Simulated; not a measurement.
# LaBi (NiAs type): optics runs under varied settings

Aim: run 1 optics input for LaBi (NiAs type) as typed, and read from each log whether it ends well.

Method: plane waves, PAW; the settings change from run to run, as each input shows.

### 1 The structure to begin with

The structure is hexagonal, space group P6_3/mmc (No. 194). Conventional cell: a = 4.655 Å, b = 4.655 Å, c = 8.140 Å, α = 90.00°, β = 90.00°, γ = 120.00°. La (site symmetry -3m) has 6 Bi at 3.37 Å as nearest neighbours. Bi (site symmetry -6m2) is surrounded by 6 La at 3.37 Å.

As a file:

```
La Bi
1.0
     4.65455    0.00000    0.00000
    -2.32727    4.03096    0.00000
     0.00000    0.00000    8.14049
La Bi
2 2
Direct
  0.00000 0.00000 0.00000
  0.00000 0.00000 0.50000
  0.33333 0.66667 0.25000
  0.66667 0.33333 0.75000
```

The cell was relaxed beforehand with r2SCAN; those runs aren't shown.

For scale, an earlier run with the standard settings (PBE, 6×6×2, gaussian width 0.1 eV, scissors 0 eV) gave tallest peak of ε₂: 24.9 at 0.40 eV.

### 2 Try 1

input.yaml

```yaml
crystal:
  lattice:
    - [4.654549397, 0.0, 0.0]
    - [-2.3272746985, 4.0309580209, 0.0]
    - [0.0, 0.0, 8.1404883113]
  atoms:
    - { symbol: La, position: [0.0, 0.0, 0.0] }
    - { symbol: La, position: [0.0, 0.0, 0.5] }
    - { symbol: Bi, position: [0.3333333333, 0.6666666667, 0.25] }
    - { symbol: Bi, position: [0.6666666667, 0.3333333333, 0.75] }
kpoints:
  mp_grid: { grid: [6, 6, 4] }
hamiltonian:
  xc: pbesol
scf:
  occupations: { method: fermi_dirac, width: 0.02 }
output:
  optics:
    e_range: [12, 0]
    de: 0.1
    sigma: 0.4
    scissors: 0
    scheme: gaussian
    drude_damping: 0.2
    bands: { spectra_wanted_up_to: 10 }
```

Started as:

```sh
> dft run input.yaml --threads 4 --pin off --max-ram 3686MiB --backend cpu --events-out ev --progress --plain --runs-dir out
```

The program printed:

```text
Error: invalid value for `output.optics.e_range`: [12, 0] eV must be finite with min < max
```

Run time: 0.33 s. Hardware: 4 threads of Intel Xeon at 2.50GHz (Skylake/Cascade Lake), shared host; peak memory 0.1 GiB.

Diagnosis: Refused before any calculation. The photon range runs backwards. Fix: put the lower energy first.

### 3 How the runs ended

```tsv
try	settings	ended	fault	time
1	PBEsol, 6×6×4, gaussian width 0.4 eV, scissors 0 eV	refused	the photon range runs backwards	0.33 s
```

**Reading.** 1 refused. No run passed without a fault or warning, so no result is quoted.
